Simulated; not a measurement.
# Nb3B: candidate structures, part 3 of 3

Which of 2 starting structures gives the lowest energy for Nb3B? Each is relaxed alike.

DFT PBE, scalar-relativistic, plane waves, PAW.

## (9) Variant: mp_grid.shift [0.5, 0.5, 0.5], hubbard.sites [{species: Nb, l: d, u_eff: 6.0}], hubbard.double_counting fll

Contents of input.yaml:

```yaml
crystal:
  lattice:
    - [4.2273599343, 0.0, 0.0]
    - [0.0, 4.2273599343, 0.0]
    - [0.0, 0.0, 3.3904515612]
  atoms:
    - { symbol: Nb, position: [0.0, 0.5, 0.5] }
    - { symbol: Nb, position: [0.5, 0.0, 0.5] }
    - { symbol: Nb, position: [0.5, 0.5, 0.0] }
    - { symbol: B, position: [0.0, 0.0, 0.0] }
basis:
  ecutwfc: 420
kpoints:
  mp_grid: { grid: [12, 12, 14], shift: [0.5, 0.5, 0.5] }
hamiltonian:
  xc: pbe
  hubbard: { sites: [{ species: Nb, l: d, u_eff: 6.0 }], double_counting: fll }
scf:
  occupations: { method: gaussian, width: 0.1 }
output:
  forces: true
  eigenvalues: true
  stress: true
relax:
  adjacent_minimum: "off"
  f_tol: 0.01
  max_steps: 80
  cell: { stress_tol: 0.05 }
```

The run is started by

```console
$ dft run input.yaml --threads 1 --pin off --max-ram 2560MiB --backend cpu --events-out ev --progress --plain --runs-dir out
```

What it wrote:

```text
Warning: RAYON_NUM_THREADS=1 ignored (pool sized by the plan → 1); use --threads N
Nb: projections on atomic orbitals take those of the free atom [Ar 3d10] 4s2 4p6 4d4 5s1, of charge +0.00 (hamiltonian.pseudopotentials.projection_atoms); the dataset's partial waves leave at most 4.9e-6 of an orbital's norm unspanned inside its sphere
B: projections on atomic orbitals take those of the free atom [He] 2s2 2p1, of charge +0.00 (hamiltonian.pseudopotentials.projection_atoms); the dataset's partial waves leave at most 3.0e-9 of an orbital's norm unspanned inside its sphere
Engine: dft, aarch64-unknown-linux-gnu
Pseudopotentials: kind: paw
Pseudopotential: Nb, paw, valence charge 13, recommended cutoff 420 eV (normal), Nb.paw
Pseudopotential: B, paw, valence charge 3, recommended cutoff 420 eV (normal), B.paw
Functional definition: PBE
  parameter kappa = 0.804
  parameter beta = 0.06672455060314922
  exchange = pbe_x(kappa = kappa, mu = beta*pi^2/3)
  correlation = pbe_c(beta = beta)
Crystal: 4 atoms, lattice volume = 60.589 Å³
Basis set: ecut = 420 eV, 1167 PW (Γ), exchange–correlation on 60×60×48 points (8 copies of the dense FFT grid, shifted against one another)
Bands: 26, of which v1, the nominal top of the filled ones, is band 21 counted from 1 (20 counted from 0)
Symmetry: 16 space group operations
Space group: P4/mmm (ITA 123), of the structure as read, at distance tolerance 3.9e-5 Å
k-points: 147 of 2016
Non-local potential: Nb, projectors of the file, l = 0: 3, l = 1: 2, l = 2: 2, l = 3: 1
Non-local potential: B, projectors of the file, l = 0: 2, l = 1: 2, l = 2: 1
PAW form: soft (Blöchl's): semilocal exchange-correlation on the pseudo side does not see the compensation charge
PAW one-centre angular grid: Nb, 590 points (default); XC on 64 Gauss nodes
PAW one-centre angular grid: B, 110 points (default); XC on 64 Gauss nodes
Initial density: superposition of atomic densities (chi_scale 0.1, normalization cell, long waves of neutral atoms under a Hubbard term (reshape's long-wave potential 0.00 eV rms, cloud 2.48 Å wide))
Initial wavefunctions: pseudopotential atomic-orbital guess
Functional: x = pbe(κ = 0.804, μ = 0.2195149727645171), c = pbe(β = 0.06672455060314922)
SCF iter   1: F=—  HF=-13792.148554 eV  |F-HF|=—  |Δ(HF+E_count)|=         —  Δρ=9.29e-2  dr2=7.56e0  ethr=3.10e-3  ⟨swp⟩=4.7  Hψ=15249  notcnv=0
preconditioner: auto → Kerker (q_TF=auto, 2.567 Å⁻¹)  [metal: Δε(μ)=0.012 eV  Ē_g=5.149 eV  σ=0.100 eV  W_gap=0.07  n_scr=18 (ndim 8)  ℏωp=20.2 eV  f_vac=0.000  D(μ)=1.75/eV (n_scr^D=10)]
SCF iter   2: F=—  HF=-13790.982019 eV  |F-HF|=—  |Δ(HF+E_count)|=    1.17e0  Δρ=5.04e-2  dr2=1.71e0  ethr=3.10e-3  ⟨swp⟩=2.0  Hψ=7969  notcnv=0  defer=66
SCF iter   3: F=—  HF=-13790.987733 eV  |F-HF|=—  |Δ(HF+E_count)|=   5.71e-3  Δρ=1.61e-2  dr2=1.45e-1  ethr=3.10e-3  ⟨swp⟩=3.6  Hψ=9038  notcnv=0  defer=46
SCF iter   4: F=—  HF=-13791.046115 eV  |F-HF|=—  |Δ(HF+E_count)|=   5.84e-2  Δρ=5.80e-3  dr2=1.15e-2  ethr=3.44e-4  ⟨swp⟩=2.6  Hψ=6627  notcnv=0  defer=60
SCF iter   5: F=—  HF=-13791.062643 eV  |F-HF|=—  |Δ(HF+E_count)|=   1.65e-2  Δρ=3.07e-3  dr2=7.29e-3  ethr=2.75e-5  ⟨swp⟩=2.1  Hψ=5724  notcnv=0  defer=61
SCF iter   6: F=—  HF=-13791.065808 eV  |F-HF|=—  |Δ(HF+E_count)|=   3.17e-3  Δρ=1.68e-3  dr2=2.30e-3  ethr=1.73e-5  ⟨swp⟩=2.2  Hψ=5861  notcnv=0  defer=61
SCF iter   7: F=—  HF=-13791.066926 eV  |F-HF|=—  |Δ(HF+E_count)|=   1.12e-3  Δρ=6.89e-4  dr2=2.86e-4  ethr=5.48e-6  ⟨swp⟩=2.0  Hψ=4990  notcnv=0  defer=61
SCF iter   8: F=—  HF=-13791.067275 eV  |F-HF|=—  |Δ(HF+E_count)|=   3.49e-4  Δρ=1.85e-4  dr2=1.06e-5  ethr=6.80e-7  ⟨swp⟩=2.9  Hψ=6971  notcnv=0  defer=59
SCF iter   9: F=—  HF=-13791.067311 eV  |F-HF|=—  |Δ(HF+E_count)|=   3.58e-5  Δρ=6.51e-5  dr2=1.86e-6  ethr=2.53e-8  ⟨swp⟩=2.7  Hψ=7440  notcnv=0  defer=58
SCF iter  10: F=—  HF=-13791.067314 eV  |F-HF|=—  |Δ(HF+E_count)|=   3.34e-6  Δρ=2.08e-5  dr2=2.39e-7  ethr=4.43e-9  ⟨swp⟩=2.1  Hψ=6669  notcnv=0  defer=58
SCF iter  11: F=-13791.067314 eV  HF=-13791.067314 eV  |F-HF|=5.48e-9  |Δ(HF+E_count)|=   1.84e-7  Δρ=8.06e-6  dr2=3.21e-8  ethr=2.38e-10  ⟨swp⟩=7.6  Hψ=15792  notcnv=0
SCF 1 converged in 11 iterations: F = -13791.067314 eV  dr2 = 3.21e-8
relax step   1: F+E_penalty+E_count = -13791.06731439 eV  Δ(F+E_penalty+E_count) = +0.000e0 eV  max|allowed force component| = 2.500e-29 eV/Å  Δτ_max = 0.0000 Å  P = +8.023 GPa  Ω = 60.589 Å³  (11 SCF iters, dr2 threshold 1.00e-7 eV, accepted)
Crystal: 4 atoms, lattice volume = 66.041 Å³
Basis set: ecut = 420 eV, 1283 PW (Γ), exchange–correlation on 60×60×48 points (8 copies of the dense FFT grid, shifted against one another)
Initial density: handed on by an earlier stage of this run
Initial wavefunctions: those handed on with the density
iter 1 solved again at ethr=1.65e-4 eV; its pass at ethr=3.10e-3 eV (dr2=6.95e-2 eV) is discarded
SCF iter   1: F=—  HF=-13791.106482 eV  |F-HF|=—  |Δ(HF+E_count)|=         —  Δρ=8.16e-3  dr2=6.98e-2  ethr=1.65e-4  ⟨swp⟩=1.0  Hψ=21544  notcnv=0
preconditioner: auto → Kerker (q_TF=auto, 2.530 Å⁻¹)  [metal: Δε(μ)=0.003 eV  Ē_g=4.580 eV  σ=0.100 eV  W_gap=0.02  n_scr=18 (ndim 8)  ℏωp=19.4 eV  f_vac=0.000  D(μ)=1.96/eV (n_scr^D=18)]
SCF iter   2: F=—  HF=-13791.110625 eV  |F-HF|=—  |Δ(HF+E_count)|=   4.14e-3  Δρ=4.04e-3  dr2=1.12e-2  ethr=1.65e-4  ⟨swp⟩=2.0  Hψ=5037  notcnv=0
SCF iter   3: F=—  HF=-13791.124719 eV  |F-HF|=—  |Δ(HF+E_count)|=   1.41e-2  Δρ=1.94e-3  dr2=1.76e-3  ethr=2.67e-5  ⟨swp⟩=2.0  Hψ=5163  notcnv=0
SCF iter   4: F=—  HF=-13791.130721 eV  |F-HF|=—  |Δ(HF+E_count)|=   6.00e-3  Δρ=1.45e-3  dr2=1.32e-3  ethr=4.18e-6  ⟨swp⟩=2.8  Hψ=6979  notcnv=0
SCF iter   5: F=—  HF=-13791.132698 eV  |F-HF|=—  |Δ(HF+E_count)|=   1.98e-3  Δρ=8.48e-4  dr2=4.31e-4  ethr=3.14e-6  ⟨swp⟩=2.3  Hψ=5829  notcnv=0
SCF iter   6: F=—  HF=-13791.133523 eV  |F-HF|=—  |Δ(HF+E_count)|=   8.25e-4  Δρ=4.85e-4  dr2=2.60e-4  ethr=1.03e-6  ⟨swp⟩=2.0  Hψ=7045  notcnv=0  defer=1
SCF iter   7: F=—  HF=-13791.133577 eV  |F-HF|=—  |Δ(HF+E_count)|=   5.40e-5  Δρ=1.63e-4  dr2=1.40e-5  ethr=6.20e-7  ⟨swp⟩=2.0  Hψ=5188  notcnv=0  defer=1
SCF iter   8: F=—  HF=-13791.133605 eV  |F-HF|=—  |Δ(HF+E_count)|=   2.76e-5  Δρ=8.18e-5  dr2=3.60e-6  ethr=3.34e-8  ⟨swp⟩=2.0  Hψ=6404  notcnv=0  defer=1
SCF iter   9: F=-13791.133613 eV  HF=-13791.133613 eV  |F-HF|=2.67e-8  |Δ(HF+E_count)|=   7.91e-6  Δρ=1.93e-5  dr2=2.58e-7  ethr=9.52e-10  ⟨swp⟩=4.5  Hψ=17328  notcnv=0
SCF 2 converged in 9 iterations: F = -13791.133613 eV  dr2 = 2.58e-7
relax step   2: F+E_penalty+E_count = -13791.13361254 eV  Δ(F+E_penalty+E_count) = -6.630e-2 eV  max|allowed force component| = 1.152e-28 eV/Å  Δτ_max = 0.0000 Å  P = -4.507 GPa  Ω = 66.041 Å³  energy of the carried Pulay correction = -2.189e-3 eV  (9 SCF iters, dr2 threshold 4.00e-7 eV, accepted)
Crystal: 4 atoms, lattice volume = 64.071 Å³
Basis set: ecut = 420 eV, 1225 PW (Γ), exchange–correlation on 60×60×48 points (8 copies of the dense FFT grid, shifted against one another)
iter 1 solved again at ethr=3.05e-5 eV; its pass at ethr=3.10e-3 eV (dr2=1.28e-2 eV) is discarded
SCF iter   1: F=—  HF=-13791.165155 eV  |F-HF|=—  |Δ(HF+E_count)|=         —  Δρ=4.46e-3  dr2=1.29e-2  ethr=3.05e-5  ⟨swp⟩=1.8  Hψ=23388  notcnv=0
preconditioner: auto → Kerker (q_TF=auto, 2.543 Å⁻¹)  [metal: Δε(μ)=0.021 eV  Ē_g=4.805 eV  σ=0.100 eV  W_gap=0.12  n_scr=18 (ndim 8)  ℏωp=19.7 eV  f_vac=0.000  D(μ)=1.23/eV (n_scr^D=6)]
SCF iter   2: F=—  HF=-13791.165784 eV  |F-HF|=—  |Δ(HF+E_count)|=   6.29e-4  Δρ=2.55e-3  dr2=3.20e-3  ethr=3.05e-5  ⟨swp⟩=2.0  Hψ=4828  notcnv=0
SCF iter   3: F=—  HF=-13791.167212 eV  |F-HF|=—  |Δ(HF+E_count)|=   1.43e-3  Δρ=6.37e-4  dr2=2.19e-4  ethr=7.63e-6  ⟨swp⟩=2.0  Hψ=5139  notcnv=0
SCF iter   4: F=—  HF=-13791.167356 eV  |F-HF|=—  |Δ(HF+E_count)|=   1.44e-4  Δρ=2.25e-4  dr2=2.02e-5  ethr=5.22e-7  ⟨swp⟩=2.0  Hψ=5660  notcnv=0
SCF iter   5: F=—  HF=-13791.167386 eV  |F-HF|=—  |Δ(HF+E_count)|=   3.01e-5  Δρ=1.32e-4  dr2=1.82e-5  ethr=4.82e-8  ⟨swp⟩=2.1  Hψ=6721  notcnv=0
SCF iter   6: F=—  HF=-13791.167391 eV  |F-HF|=—  |Δ(HF+E_count)|=   4.83e-6  Δρ=6.82e-5  dr2=3.75e-6  ethr=4.34e-8  ⟨swp⟩=2.0  Hψ=5222  notcnv=0
SCF iter   7: F=-13791.167393 eV  HF=-13791.167393 eV  |F-HF|=3.62e-7  |Δ(HF+E_count)|=   1.99e-6  Δρ=2.54e-5  dr2=1.78e-7  ethr=9.52e-10  ⟨swp⟩=3.8  Hψ=14780  notcnv=0
the search or the solves at the SCF's close seem to have found levels that the self-consistency loop had missed (the run counts 2). By its estimate they hold under 1e-12 electrons; where the run keeps them, the occupations were computed again with them
SCF 3 converged in 7 iterations: F = -13791.167393 eV  dr2 = 1.78e-7
relax step   3: F+E_penalty+E_count = -13791.16739325 eV  Δ(F+E_penalty+E_count) = -3.378e-2 eV  max|allowed force component| = 1.775e-29 eV/Å  Δτ_max = 0.0000 Å  P = +0.175 GPa  Ω = 64.071 Å³  energy of the carried Pulay correction = -1.432e-3 eV  (7 SCF iters, dr2 threshold 4.00e-7 eV, accepted)
Crystal: 4 atoms, lattice volume = 64.051 Å³
Basis set: ecut = 420 eV, 1235 PW (Γ), exchange–correlation on 60×60×48 points (8 copies of the dense FFT grid, shifted against one another)
iter 1 solved again at ethr=4.58e-6 eV; its pass at ethr=3.10e-3 eV (dr2=1.92e-3 eV) is discarded
SCF iter   1: F=—  HF=-13791.171425 eV  |F-HF|=—  |Δ(HF+E_count)|=         —  Δρ=1.85e-3  dr2=1.91e-3  ethr=4.58e-6  ⟨swp⟩=1.7  Hψ=21665  notcnv=0
preconditioner: auto → Kerker (q_TF=auto, 2.543 Å⁻¹)  [metal: Δε(μ)=0.041 eV  Ē_g=4.797 eV  σ=0.100 eV  W_gap=0.22  n_scr=18 (ndim 8)  ℏωp=19.7 eV  f_vac=0.000  D(μ)=1.24/eV (n_scr^D=6)]
SCF iter   2: F=—  HF=-13791.171821 eV  |F-HF|=—  |Δ(HF+E_count)|=   3.95e-4  Δρ=1.10e-3  dr2=5.65e-4  ethr=4.55e-6  ⟨swp⟩=2.0  Hψ=4415  notcnv=0
SCF iter   3: F=—  HF=-13791.172223 eV  |F-HF|=—  |Δ(HF+E_count)|=   4.03e-4  Δρ=3.29e-4  dr2=6.52e-5  ethr=1.35e-6  ⟨swp⟩=2.0  Hψ=5043  notcnv=0
SCF iter   4: F=—  HF=-13791.172302 eV  |F-HF|=—  |Δ(HF+E_count)|=   7.88e-5  Δρ=1.75e-4  dr2=2.10e-5  ethr=1.55e-7  ⟨swp⟩=2.2  Hψ=5893  notcnv=0
SCF iter   5: F=—  HF=-13791.172322 eV  |F-HF|=—  |Δ(HF+E_count)|=   2.02e-5  Δρ=9.57e-5  dr2=4.47e-6  ethr=5.00e-8  ⟨swp⟩=2.3  Hψ=5776  notcnv=0
SCF iter   6: F=—  HF=-13791.172332 eV  |F-HF|=—  |Δ(HF+E_count)|=   9.43e-6  Δρ=4.96e-5  dr2=1.92e-6  ethr=1.07e-8  ⟨swp⟩=2.4  Hψ=6790  notcnv=0
SCF iter   7: F=-13791.172334 eV  HF=-13791.172334 eV  |F-HF|=2.47e-8  |Δ(HF+E_count)|=   1.72e-6  Δρ=1.51e-5  dr2=1.24e-7  ethr=9.52e-10  ⟨swp⟩=3.5  Hψ=14297  notcnv=0
SCF 4 converged in 7 iterations: F = -13791.172334 eV  dr2 = 1.24e-7
relax step   4: F+E_penalty+E_count = -13791.17233365 eV  Δ(F+E_penalty+E_count) = -4.940e-3 eV  max|allowed force component| = 7.849e-29 eV/Å  Δτ_max = 0.0000 Å  P = -0.079 GPa  Ω = 64.051 Å³  energy of the carried Pulay correction = -1.420e-3 eV  (7 SCF iters, dr2 threshold 4.00e-7 eV, accepted)
Crystal: 4 atoms, lattice volume = 64.015 Å³
iter 1 solved again at ethr=5.91e-9 eV; its pass at ethr=3.10e-3 eV (dr2=2.48e-6 eV) is discarded
SCF iter   1: F=—  HF=-13791.172356 eV  |F-HF|=—  |Δ(HF+E_count)|=         —  Δρ=5.23e-5  dr2=2.53e-6  ethr=5.91e-9  ⟨swp⟩=2.1  Hψ=20239  notcnv=0
preconditioner: auto → Kerker (q_TF=auto, 2.543 Å⁻¹)  [metal: Δε(μ)=0.039 eV  Ē_g=4.791 eV  σ=0.100 eV  W_gap=0.22  n_scr=18 (ndim 8)  ℏωp=19.7 eV  f_vac=0.000  D(μ)=1.34/eV (n_scr^D=6)]
SCF iter   2: F=—  HF=-13791.172356 eV  |F-HF|=—  |Δ(HF+E_count)|=   3.87e-7  Δρ=2.72e-5  dr2=3.95e-7  ethr=5.91e-9  ⟨swp⟩=2.0  Hψ=5091  notcnv=0
SCF iter   3: F=—  HF=-13791.172357 eV  |F-HF|=—  |Δ(HF+E_count)|=   9.72e-7  Δρ=1.55e-5  dr2=8.82e-8  ethr=9.40e-10  ⟨swp⟩=2.0  Hψ=5171  notcnv=0
SCF iter   4: F=—  HF=-13791.172358 eV  |F-HF|=—  |Δ(HF+E_count)|=   4.33e-7  Δρ=1.12e-5  dr2=6.45e-8  ethr=2.10e-10  ⟨swp⟩=2.1  Hψ=6919  notcnv=0
SCF iter   5: F=—  HF=-13791.172358 eV  |F-HF|=—  |Δ(HF+E_count)|=   1.43e-7  Δρ=5.91e-6  dr2=1.86e-8  ethr=1.54e-10  ⟨swp⟩=2.6  Hψ=6964  notcnv=0
SCF iter   6: F=-13791.172358 eV  HF=-13791.172358 eV  |F-HF|=4.46e-9  |Δ(HF+E_count)|=   3.76e-8  Δρ=2.86e-6  dr2=8.97e-9  ethr=3.96e-11  ⟨swp⟩=4.1  Hψ=11956  notcnv=0
SCF 5 converged in 6 iterations: F = -13791.172358 eV  dr2 = 8.97e-9
relax step   5: F+E_penalty+E_count = -13791.17235807 eV  Δ(F+E_penalty+E_count) = -2.441e-5 eV  max|allowed force component| = 1.450e-29 eV/Å  Δτ_max = 0.0000 Å  P = -0.004 GPa  Ω = 64.015 Å³  energy of the carried Pulay correction = -1.405e-3 eV  (6 SCF iters, dr2 threshold 1.66e-8 eV, accepted)
Initial wavefunctions: pseudopotential atomic-orbital guess (no wavefunctions were taken with the density)
iter 1 solved again at ethr=2.52e-8 eV; its pass at ethr=3.10e-3 eV (dr2=1.06e-5 eV) is discarded
SCF iter   1: F=—  HF=-13791.174155 eV  |F-HF|=—  |Δ(HF+E_count)|=         —  Δρ=1.46e-4  dr2=1.56e-6  ethr=2.52e-8  ⟨swp⟩=3.0  Hψ=24712  notcnv=0
preconditioner: auto → Kerker (q_TF=auto, 2.543 Å⁻¹)  [metal: Δε(μ)=0.039 eV  Ē_g=4.790 eV  σ=0.100 eV  W_gap=0.22  n_scr=18 (ndim 8)  ℏωp=19.7 eV  f_vac=0.000  D(μ)=1.34/eV (n_scr^D=6)]
SCF iter   2: F=—  HF=-13791.174163 eV  |F-HF|=—  |Δ(HF+E_count)|=   8.40e-6  Δρ=7.73e-5  dr2=3.95e-7  ethr=3.73e-9  ⟨swp⟩=2.1  Hψ=4975  notcnv=0
SCF iter   3: F=—  HF=-13791.174166 eV  |F-HF|=—  |Δ(HF+E_count)|=   3.05e-6  Δρ=6.14e-6  dr2=6.21e-9  ethr=9.40e-10  ⟨swp⟩=2.8  Hψ=6862  notcnv=0
SCF iter   4: F=—  HF=-13791.174166 eV  |F-HF|=—  |Δ(HF+E_count)|=   1.68e-8  Δρ=1.35e-6  dr2=1.03e-9  ethr=1.48e-11  ⟨swp⟩=2.0  Hψ=5149  notcnv=0
SCF iter   5: F=—  HF=-13791.174166 eV  |F-HF|=—  |Δ(HF+E_count)|=   1.39e-9  Δρ=6.77e-7  dr2=3.28e-10  ethr=2.46e-12  ⟨swp⟩=2.0  Hψ=6915  notcnv=0
SCF iter   6: F=—  HF=-13791.174166 eV  |F-HF|=—  |Δ(HF+E_count)|=  2.36e-10  Δρ=3.76e-7  dr2=8.17e-11  ethr=1.00e-12  ⟨swp⟩=2.1  Hψ=5351  notcnv=0
SCF iter   7: F=-13791.174166 eV  HF=-13791.174166 eV  |F-HF|=7.28e-12  |Δ(HF+E_count)|=  1.38e-10  Δρ=1.97e-7  dr2=3.16e-11  ethr=1.00e-12  ⟨swp⟩=4.0  Hψ=11928  notcnv=0
SCF 6 converged in 7 iterations: F = -13791.174166 eV  dr2 = 3.16e-11
relax step   6: F+E_penalty+E_count = -13791.17416608 eV  Δ(F+E_penalty+E_count) = -1.808e-3 eV  max|allowed force component| = 1.509e-29 eV/Å  Δτ_max = 0.0000 Å  P = +0.014 GPa  Ω = 64.015 Å³  stress off target by 3.63e-2 GPa  SCF on the basis re-selected at this cell (its energy is not comparable with the rows above)  (7 SCF iters)
basis re-selected at this cell: Δ(F+E_penalty+E_count) = -1.808e-3 eV, ΔP = +0.018 GPa vs the last step (what re-selecting the basis moved, of the pressure what is left beyond the Pulay correction that the steps carried, after the strain that the cell walked since its last selection, with what the two solves' SCF thresholds leave and, on support functions, any second-order correction that the steps lacked; it is no measure of the basis error at this ecutwfc). This SCF's stress stands 3.63e-2 GPa from its target on what of the cell is left free (relax.cell.stress_tol is 5.00e-2 GPa) and its largest allowed force component is 1.51e-29 eV/Å (relax.f_tol is 1.00e-2 eV/Å): within both
SCF converged after 7 iterations
Free energy (F): -13791.174166 eV
Harris-Foulkes:  -13791.174166 eV  (|F-HF|=7.28e-12)
Internal energy: -13791.167453 eV  (E = F + TS)
E sigma→0 (E₀):  -13791.170809 eV
Entropy (-TS):   -0.006713 eV (-1.678 meV/atom)
Fermi energy:    16.553793 eV
--- Per-component energies (eV) ---
  E_band       = -243.427366
  E_kinetic    = 1227.229100
  E_local      = -2386.290584  (includes V_loc(G=0)·N_el)
  E_nonlocal   = 370.213262
  E_hartree    = 771.908502
  E_xc         = -557.104013
  E_vxc        = -674.811360  (∫ρ·V_xc dr)
  E_hubbard    = 19.484203  (on-site DFT+U / exact-exchange correction)
  E_vhub       = 1.552783  (the Hubbard potential's part of the band-sum identity)
  E_paw        = -9298.488091  (= ΣΔE_a)
  E_vpaw       = -325.137548  (= ΣTr[D̂ρ^β])
  E_aug_tail   = 0.000020  (compensation charges beyond the density's cutoff)
  E_ewald      = -3938.119852
  E_smearing   = -0.006713  (= −TS)
  E_closure    = 0.000000  (closes the sum)
  Σ components = -13791.174166   (vs F -13791.174166, Δ=0.00e0)
--- Forces (eV/Å), atoms counted from 1 ---
  atom   1  Nb     0.00000000     0.00000000     0.00000000
  atom   2  Nb     0.00000000     0.00000000     0.00000000
  atom   3  Nb     0.00000000     0.00000000     0.00000000
  atom   4  B     -0.00000000    -0.00000000     0.00000000
  max |Σ_I F_I| component: 4.06e-29 eV/Å
--- Stress (GPa, compression-positive) ---
        0.002713       0.000000       0.000000
        0.000000       0.002713       0.000000
        0.000000       0.000000       0.036278
  P = ⅓ Tr σ = 0.0139 GPa (0.139 kbar)
--- Band table (eV; the first three rows and the last of 147) ---
  k-point 0: bands = ["-38.6800", "-38.4902", "-38.0313", "-15.1664", "-15.1576", "-15.1193", "-14.6212", "-14.5766", "-14.5672", "-13.9050", "-13.6744", "-13.6691", "8.1638", "12.1312", "13.1399", "13.1636", "13.4424", "13.4577", "14.9718", "16.2012", "16.2310", "17.7097", "19.0554", "19.1745", "19.9356", "20.4833"]
  k-point 1: bands = ["-38.6726", "-38.4889", "-38.0397", "-15.1540", "-15.1365", "-15.0951", "-14.6356", "-14.5690", "-14.5585", "-13.9486", "-13.7026", "-13.7018", "8.3006", "12.2838", "13.2097", "13.2825", "13.4931", "13.5006", "14.9158", "16.0357", "16.0745", "17.5566", "19.2078", "19.2662", "19.9889", "20.3116"]
  k-point 2: bands = ["-38.6581", "-38.4864", "-38.0553", "-15.1267", "-15.0969", "-15.0525", "-14.6605", "-14.5523", "-14.5412", "-14.0287", "-13.7650", "-13.7588", "8.5671", "12.5692", "13.2979", "13.5277", "13.5845", "13.5998", "14.6915", "15.8099", "15.9056", "17.4159", "19.2477", "19.2951", "20.0112", "20.0744"]
  k-point 146: bands = ["-38.5445", "-38.5426", "-38.1793", "-15.4557", "-15.2069", "-15.2065", "-15.1203", "-14.4695", "-14.0419", "-13.8243", "-13.8227", "-13.6121", "10.1702", "12.6259", "12.7284", "12.7571", "14.0788", "14.8707", "15.3873", "15.3944", "17.0958", "17.1596", "18.5613", "19.3449", "19.6583", "19.6677"]
Occupation matrices written to <dir>
--- Relaxed structure (5 steps of the walk, 5 accepted, 1 SCFs on fresh bases) ---
  F+E_penalty+E_count = -13791.17416608 eV   max|allowed force component| = 1.509e-29 eV/Å   (the final SCF, on the basis selected at the relaxed cell)
  cell:  # Å, volume = 64.0147 Å³
    - [4.233976418289723, 4.210571936812256e-34, 0.0]
    - [4.210571936812256e-34, 4.233976418289723, 0.0]
    - [0.0, 0.0, 3.5709403316425097]
  atoms:
    - { symbol: Nb, position: [1.713433978367464e-33, 0.5, 0.49999999999999994] }
    - { symbol: Nb, position: [0.5, 1.5126909863028064e-36, 0.49999999999999994] }
    - { symbol: Nb, position: [0.5, 0.5, 0.0] }
    - { symbol: B, position: [1.3098124304927852e-34, -4.182145668013648e-36, 0.0] }
```

It took 2.1 min on 1 thread of Arm Neoverse V1, shared host; peak memory 0.65 GiB.

```csv
run,ending,energy change,pressure (GPa),gap (eV),force (eV/Å),cycles,time
step 8,converged,0,0.0,0.00,0.00,-,74 s
variant,converged,+5.22 eV/atom (U changed: no physical gain or loss),0.0,0.00,0.00,-,2.1 min
```

Changing the k-point mesh and Hubbard U moves the energy by +5.22 eV/atom, and the final volume goes from 60.64 to 64.01 Å³. The U term adds an energy of its own, so the shift says nothing about which run is better. Cost: 2.1 min against 74 s.

## (10) Ranking

What follows sums up all 3 parts.

Formation energies count from the elements, computed with the same settings in runs not shown here.

| candidate | start | space group at the end | atoms | volume (Å³/atom) | energy above the lowest (meV/atom) | gap on the mesh (eV) | formation energy (eV/atom) |
| --- | --- | --- | --- | --- | --- | --- | --- |
| B | Cu3Pd type (P4/mmm, No. 123) | P4/mmm | 4 | 15.16 | 0.0 | 0.00 | +0.177 |
| A | BiF3 (D0_3) type (Fm-3m, No. 225) | Fm-3m | 4 | 15.30 | 207.1 | 0.00 | +0.384 |

What this shows: The lowest is B, in P4/mmm; A follows 207 meV/atom higher. The ranking holds among these candidates alone. The lowest formation energy here, +0.18 eV/atom, is positive, so the elements lie lower than the structures tried; another structure of the compound can lie lower.
